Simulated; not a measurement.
# La2Fe2Se2O3: the cost of one run

Computed with an electronic-structure code (DFT PBE+U (U_eff = 4 eV on Fe 3d), scalar-relativistic, plane waves, PAW, unless a step's input says otherwise).

### 1 Starting point

It takes space group I4/mmm (No. 139, tetragonal). The conventional cell has a = 4.119 Å, b = 4.119 Å, c = 19.000 Å, α = 90.00°, β = 90.00°, γ = 90.00°. La (site symmetry 4mm) has 4 O at 2.39 Å as nearest neighbours. Fe (site symmetry mmm) has 2 O at 2.06 Å and 4 Se at 2.77 Å as nearest neighbours. Around Se (site symmetry 4mm) lie 4 Fe at 2.77 Å. Around O (site symmetry 4/mmm) lie 4 Fe at 2.06 Å. O (site symmetry -4m2) is surrounded by 4 La at 2.39 Å.

As a file:

```cif
data_structure
_symmetry_space_group_name_H-M 'I4/mmm'
_symmetry_Int_Tables_number 139
_cell_length_a 4.1194
_cell_length_b 4.1194
_cell_length_c 19.0002
_cell_angle_alpha 90.000
_cell_angle_beta 90.000
_cell_angle_gamma 90.000
_cell_volume 322.42
loop_
_atom_site_label
_atom_site_type_symbol
_atom_site_symmetry_multiplicity
_atom_site_Wyckoff_symbol
_atom_site_fract_x
_atom_site_fract_y
_atom_site_fract_z
_atom_site_occupancy
La1 La 4 e 0.50000 0.50000 0.81386 1
Fe1 Fe 4 c 0.50000 0.00000 0.00000 1
Se1 Se 4 e 0.00000 0.00000 0.90250 1
O1 O 2 b 0.50000 0.50000 0.00000 1
O2 O 4 d 0.00000 0.50000 0.75000 1
```

An earlier run at PBE+U (U_eff = 4 eV on Fe 3d) left this cell at 17.912 Å³/atom and 0.01 GPa (6×6×6 mesh). The large moments point both ways and cancel.

### 2 Coarse mesh, to find the state of the open shells

input.yaml

```yaml
crystal:
  lattice:
    - [-2.0596758675, 2.0596869678, 9.5000985998]
    - [2.0596758675, -2.0596869678, 9.5000985998]
    - [2.0596758675, 2.0596869678, -9.5000985998]
  atoms:
    - { symbol: La, position: [0.3138580581, 0.3138580581, 0.0] }
    - { symbol: La, position: [0.6861419419, 0.6861419419, 0.0] }
    - { symbol: Fe, position: [0.0, 0.5, 0.5], spin: 4.0 }
    - { symbol: Fe, position: [0.5, 0.0, 0.5], spin: -4.0 }
    - { symbol: Se, position: [0.902504015, 0.902504015, 0.0] }
    - { symbol: Se, position: [0.097495985, 0.097495985, 0.0] }
    - { symbol: O, position: [0.5, 0.5, 0.0] }
    - { symbol: O, position: [0.2500004621, 0.7500004621, 0.5] }
    - { symbol: O, position: [0.7499995379, 0.2499995379, 0.5] }
basis:
  ecutwfc: 420
  ecutrho_ratio: 4
kpoints:
  mp_grid: { grid: [5, 5, 5] }
hamiltonian:
  xc: pbe
  hubbard: { sites: [{ species: Fe, l: d, u_eff: 4.0 }] }
scf:
  occupations: { method: gaussian, width: 0.05 }
output:
  forces: true
  stress: true
  eigenvalues: true
  populations: true
  hubbard: { sites: [{ species: La, l: f }, { species: Fe, l: d }] }
magnetization:
  spin_polarized: true
```

Command:

```console
> dft run input.yaml --threads 8 --pin off --max-ram 22528MiB --backend cpu --events-out ev --progress --plain --runs-dir out
```

What time and memory should one allow on 8 threads of AMD EPYC 9B45 (Zen 5), shared host?

About 15 s, with a peak of 2.9 GiB.
